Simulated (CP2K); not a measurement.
**GeSiH3ClO (SMILES [SiH3][O][Ge][Cl]) at revPBE-D3(BJ)/TZV2P-MOLOPT-PBE-GTH (core potential)**

Aim: the energy change on altering one bond length of GeSiH3ClO at revPBE-D3(BJ)/TZV2P-MOLOPT-PBE-GTH (core potential), from 2 runs. 

Program for the calculation: CP2K 2026.2.

## (1) The system as given

GeSiH3ClO has 7 atoms, charge 0, and is taken as a singlet. As SMILES, `[SiH3][O][Ge][Cl]`. Geometry: relaxed at PBE0-D4/def2-TZVP. This is one conformer, not always the lowest.

Bond lengths: Si1–O2 1.655 Å, O2–Ge3 1.768 Å, Ge3–Cl4 2.210 Å, Si1–H5 1.484 Å, Si1–H6 1.484 Å, Si1–H7 1.484 Å. Angles: Si1–O2–Ge3 138.4°, O2–Ge3–Cl4 99.4°, O2–Si1–H5 107.2°, O2–Si1–H6 110.4°, O2–Si1–H7 110.5°, H5–Si1–H6 109.5°, H5–Si1–H7 109.5°, H6–Si1–H7 109.7°.

## (2) A single-point energy at revPBE-D3(BJ)/TZV2P-MOLOPT-PBE-GTH (core potential)

job.inp

```
&GLOBAL
    PROJECT_NAME job
    RUN_TYPE ENERGY
    PRINT_LEVEL MEDIUM
&END

&FORCE_EVAL
    METHOD QS
    &DFT
        BASIS_SET_FILE_NAME BASIS_MOLOPT_UZH
        POTENTIAL_FILE_NAME POTENTIAL_UZH
        &QS
            METHOD GPW
            EPS_DEFAULT 1.0E-10
        &END
        # real-space grids
        &MGRID
            CUTOFF 400
            REL_CUTOFF 50
            NGRIDS 4
        &END
        &POISSON
            PERIODIC NONE
            POISSON_SOLVER MULTIPOLE
        &END
        &SCF
            SCF_GUESS ATOMIC
            EPS_SCF 1.0E-06
            MAX_SCF 50
            &OT
                MINIMIZER DIIS
                PRECONDITIONER FULL_ALL
            &END
            &OUTER_SCF
                EPS_SCF 1.0E-06
                MAX_SCF 5
            &END
        &END
        &XC
            &XC_FUNCTIONAL
                &PBE
                    PARAMETRIZATION REVPBE
                &END
            &END
            &VDW_POTENTIAL
                POTENTIAL_TYPE PAIR_POTENTIAL
                &PAIR_POTENTIAL
                    TYPE DFTD3(BJ)
                    PARAMETER_FILE_NAME dftd3.dat
                    REFERENCE_FUNCTIONAL revPBE
                    R_CUTOFF 15
                &END
            &END
        &END
        &PRINT
            &MOMENTS
                PERIODIC F
                REFERENCE COM
                MAX_MOMENT 1
            &END
            &MO_CUBES
                NLUMO 3
                NHOMO -1
                WRITE_CUBE F
            &END
            &HIRSHFELD OFF
            &END
        &END
    &END
    # structure
    &SUBSYS
        &CELL
            ABC 9.1 10.6 11.2
            PERIODIC NONE
        &END
        &COORD
            Si     0.184400     0.664200    -0.614200
            O      0.434500    -0.959500    -0.413800
            Ge     0.076600    -2.215900     0.776900
            Cl    -0.991800    -0.995100     2.277600
            H      0.795900     1.045400    -1.911300
            H     -1.268900     0.965100    -0.643300
            H      0.830700     1.427800     0.482400
        &END
        &TOPOLOGY
            &CENTER_COORDINATES
            &END
        &END
        &KIND Si
            BASIS_SET TZV2P-MOLOPT-PBE-GTH-q4
            POTENTIAL GTH-PBE-q4
        &END
        &KIND O
            BASIS_SET TZV2P-MOLOPT-PBE-GTH-q6
            POTENTIAL GTH-PBE-q6
        &END
        &KIND Ge
            BASIS_SET TZV2P-MOLOPT-PBE-GTH-q4
            POTENTIAL GTH-PBE-q4
        &END
        &KIND Cl
            BASIS_SET TZV2P-MOLOPT-PBE-GTH-q7
            POTENTIAL GTH-PBE-q7
        &END
        &KIND H
            BASIS_SET TZV2P-MOLOPT-PBE-GTH-q1
            POTENTIAL GTH-PBE-q1
        &END
    &END
&END
```

Started as:

```sh
OMP_NUM_THREADS=1 cp2k.psmp -i job.inp -o job.out
```

What it wrote:

```text
CP2K| version string:                                       CP2K version 2026.2
[...]
 GLOBAL| Method name                                                        CP2K
[...]
 GLOBAL| Run type                                                         ENERGY
[...]
 DFT| Spin restricted Kohn-Sham (RKS) calculation                            RKS
 DFT| Multiplicity                                                             1
[...]
 DFT| Charge                                                                   0
[...]
 FUNCTIONAL| PBE:
[...]
 QS| Method:                                                                 GPW
[...]
 QS| Density cutoff [a.u.]:                                                200.0
[...]
 QS| Relative density cutoff [a.u.]:                                        25.0
[...]
                             - Atoms:                                          7
[...]
                             - Spherical basis functions:                    158
[...]
 Number of electrons:                                                         24
[...]
     1 OT DIIS     0.15E+00    1.4     0.12745885       -38.6879959376 -3.87E+01
[...]
    42 OT DIIS     0.15E+00    1.5     0.00000088       -40.7592590306 -2.58E-10
  *** SCF run converged in    42 steps ***
[...]
  Overlap energy of the core charge distribution:               0.00000016582884
  Self energy of the core charge distribution:                -98.07216008347241
  Core Hamiltonian energy:                                     25.27037858467655
  Hartree energy:                                              41.95384796875616
  Exchange-correlation energy:                                 -9.89567576577222
  Dispersion energy:                                           -0.01564990065911
  Total energy:                                               -40.75925903064218
[...]
                     Mulliken Population Analysis
 #  Atom  Element  Kind  Atomic population                           Net charge
       1     Si       1          3.469996                              0.530004
       2     O        2          6.683718                             -0.683718
       3     Ge       3          3.260794                              0.739206
       4     Cl       4          7.339529                             -0.339529
       5     H        5          1.085627                             -0.085627
       6     H        5          1.080822                             -0.080822
       7     H        5          1.079513                             -0.079513
 # Total charge                             24.000000                 -0.000000
[...]
  Dipole moment [Debye]
    X=  0.6413991E+00 Y= -0.1069620E+01 Z= -0.7075465E+00  Total=      1.4339113
[...]
 WARNING : did not converge in ot_eigensolver
 number of iterations          299  exceeded maximum
 current gradient / target gradient   1.5315949320128294E-004  /    1.0000000000000001E-005
[...]
 HOMO - LUMO gap [eV] :    3.831919
 ENERGY| Total FORCE_EVAL ( QS ) energy [hartree]            -40.759259030642184
[...]
```

Run time: 66 s. Hardware: 1 thread of Arm Neoverse V1, shared host; peak memory 0.85 GiB.

## (3) The distorted shape at the same level

qs.inp

```
&GLOBAL
   PROJECT_NAME qs
   RUN_TYPE ENERGY
   PRINT_LEVEL MEDIUM
&END
&FORCE_EVAL
   METHOD QS
   &DFT
      BASIS_SET_FILE_NAME BASIS_MOLOPT_UZH
      POTENTIAL_FILE_NAME POTENTIAL_UZH
      &QS
         METHOD GPW
         EPS_DEFAULT 1.0E-10
      &END
      &MGRID
         CUTOFF 400
         REL_CUTOFF 50
         NGRIDS 4
      &END
      &POISSON
         PERIODIC NONE
         POISSON_SOLVER MULTIPOLE
      &END
      &SCF
         SCF_GUESS ATOMIC
         EPS_SCF 1.0E-06
         MAX_SCF 150
         ADDED_MOS 10
         &DIAGONALIZATION
            ALGORITHM STANDARD
         &END
         &MIXING
            METHOD BROYDEN_MIXING
            ALPHA 0.3
            NBUFFER 8
         &END
      &END
      &XC
         &XC_FUNCTIONAL
            &PBE
               PARAMETRIZATION REVPBE
            &END
         &END
         &VDW_POTENTIAL
            POTENTIAL_TYPE PAIR_POTENTIAL
            &PAIR_POTENTIAL
               TYPE DFTD3(BJ)
               PARAMETER_FILE_NAME dftd3.dat
               REFERENCE_FUNCTIONAL revPBE
               R_CUTOFF 15
            &END
         &END
      &END
      &PRINT
         &MOMENTS
            PERIODIC F
            REFERENCE COM
            MAX_MOMENT 1
         &END
         &MO ON
            ENERGIES T
            OCCUPATION_NUMBERS T
            NDIGITS 6
            &EACH
               QS_SCF 0
            &END
            ADD_LAST NUMERIC
         &END
         &HIRSHFELD OFF
         &END
      &END
   &END
   &SUBSYS
      &CELL
         ABC 9.8 10.7 12.7
         PERIODIC NONE
      &END
      &COORD
         Si    -0.549401     0.206760     0.942321
         O     -0.299301    -1.416940     1.142721
         Ge    -0.657201    -2.673340     2.333421
         Cl    -1.725601    -1.452540     3.834121
         H      0.795900     1.045400    -1.911300
         H     -2.002701     0.507660     0.913221
         H      0.096899     0.970360     2.038921
      &END
      &TOPOLOGY
         &CENTER_COORDINATES
         &END
      &END
      &KIND Si
         BASIS_SET TZV2P-MOLOPT-PBE-GTH-q4
         POTENTIAL GTH-PBE-q4
      &END
      &KIND O
         BASIS_SET TZV2P-MOLOPT-PBE-GTH-q6
         POTENTIAL GTH-PBE-q6
      &END
      &KIND Ge
         BASIS_SET TZV2P-MOLOPT-PBE-GTH-q4
         POTENTIAL GTH-PBE-q4
      &END
      &KIND Cl
         BASIS_SET TZV2P-MOLOPT-PBE-GTH-q7
         POTENTIAL GTH-PBE-q7
      &END
      &KIND H
         BASIS_SET TZV2P-MOLOPT-PBE-GTH-q1
         POTENTIAL GTH-PBE-q1
      &END
   &END
&END
```

Started as:

```sh
OMP_NUM_THREADS=1 cp2k.psmp -i qs.inp -o qs.out
```

What it wrote:

```text
CP2K| version string:                                       CP2K version 2026.2
[...]
 GLOBAL| Method name                                                        CP2K
[...]
 GLOBAL| Run type                                                         ENERGY
[...]
 GENERATE| WARNING:: No connections detected for Hydrogen - Atom Nr:         5 !
 GENERATE|  Preliminary Number of Bonds generated:                             0
 GENERATE|  Achieved consistency in connectivity generation.
[...]
 DFT| Spin restricted Kohn-Sham (RKS) calculation                            RKS
 DFT| Multiplicity                                                             1
[...]
 DFT| Charge                                                                   0
[...]
 FUNCTIONAL| PBE:
[...]
 QS| Method:                                                                 GPW
[...]
 QS| Density cutoff [a.u.]:                                                200.0
[...]
 QS| Relative density cutoff [a.u.]:                                        25.0
[...]
                             - Atoms:                                          7
[...]
                             - Spherical basis functions:                    158
[...]
 Number of electrons:                                                         24
[...]
     1 NoMix/Diag. 0.30E+00    1.9     0.70288038       -40.3231838260 -4.03E+01
[...]
    27 Broy./Diag. 0.30E+00    2.3     0.00000084       -40.6092676536 -1.94E-07
  *** SCF run converged in    27 steps ***
[...]
  Overlap energy of the core charge distribution:               0.00000015629953
  Self energy of the core charge distribution:                -98.07216008347241
  Core Hamiltonian energy:                                     25.02550115524758
  Hartree energy:                                              42.18759393127755
  Exchange-correlation energy:                                 -9.73408805068056
  Dispersion energy:                                           -0.01611476224864
  Total energy:                                               -40.60926765357696
[...]
                     Mulliken Population Analysis
 #  Atom  Element  Kind  Atomic population                           Net charge
       1     Si       1          3.548062                              0.451938
       2     O        2          6.659919                             -0.659919
       3     Ge       3          3.227709                              0.772291
       4     Cl       4          7.330812                             -0.330812
       5     H        5          1.137655                             -0.137655
       6     H        5          1.048794                             -0.048794
       7     H        5          1.047048                             -0.047048
 # Total charge                             24.000000                  0.000000
[...]
  Dipole moment [Debye]
    X= -0.5040452E+00 Y= -0.2207126E+01 Z=  0.1889362E+01  Total=      2.9487545
 ENERGY| Total FORCE_EVAL ( QS ) energy [hartree]            -40.609267653576957
[...]
```

Run time: 62 s. Hardware: 1 thread of Arm Neoverse V1, shared host; peak memory 1.8 GiB.

## (4) What came out

At revPBE-D3(BJ)/TZV2P-MOLOPT-PBE-GTH (core potential):

| quantity | value |
| --- | --- |
| first shape: total energy | -40.75926 Eh |
| first shape: dipole moment | 1.43 D |
| first shape: HOMO energy | -7.06 eV |
| first shape: LUMO energy | -3.23 eV |
| first shape: HOMO–LUMO gap | 3.83 eV |
| first shape: dispersion energy | -41.09 kJ/mol |
| distorted shape: total energy | -40.60927 Eh |
| distorted shape: dipole moment | 2.95 D |
| distorted shape: HOMO energy | -5.37 eV |
| distorted shape: LUMO energy | -3.96 eV |
| distorted shape: HOMO–LUMO gap | 1.40 eV |
| distorted shape: dispersion energy | -42.31 kJ/mol |
| energy change with the Si1–H5 bond stretched from 1.484 to 3.264 Å | 4.081 eV |

**Reading.** One bond (distorted shape) is far stretched, which a spin-restricted single reference describes badly; a broken-symmetry solution may lie lower. With the Si1–H5 bond stretched from 1.484 to 3.264 Å the energy rises by 4.08 eV (94 kcal/mol). The first shape isn't relaxed at this level, so the change isn't measured from a minimum. A restricted reference can't describe the breaking bond well at this length.
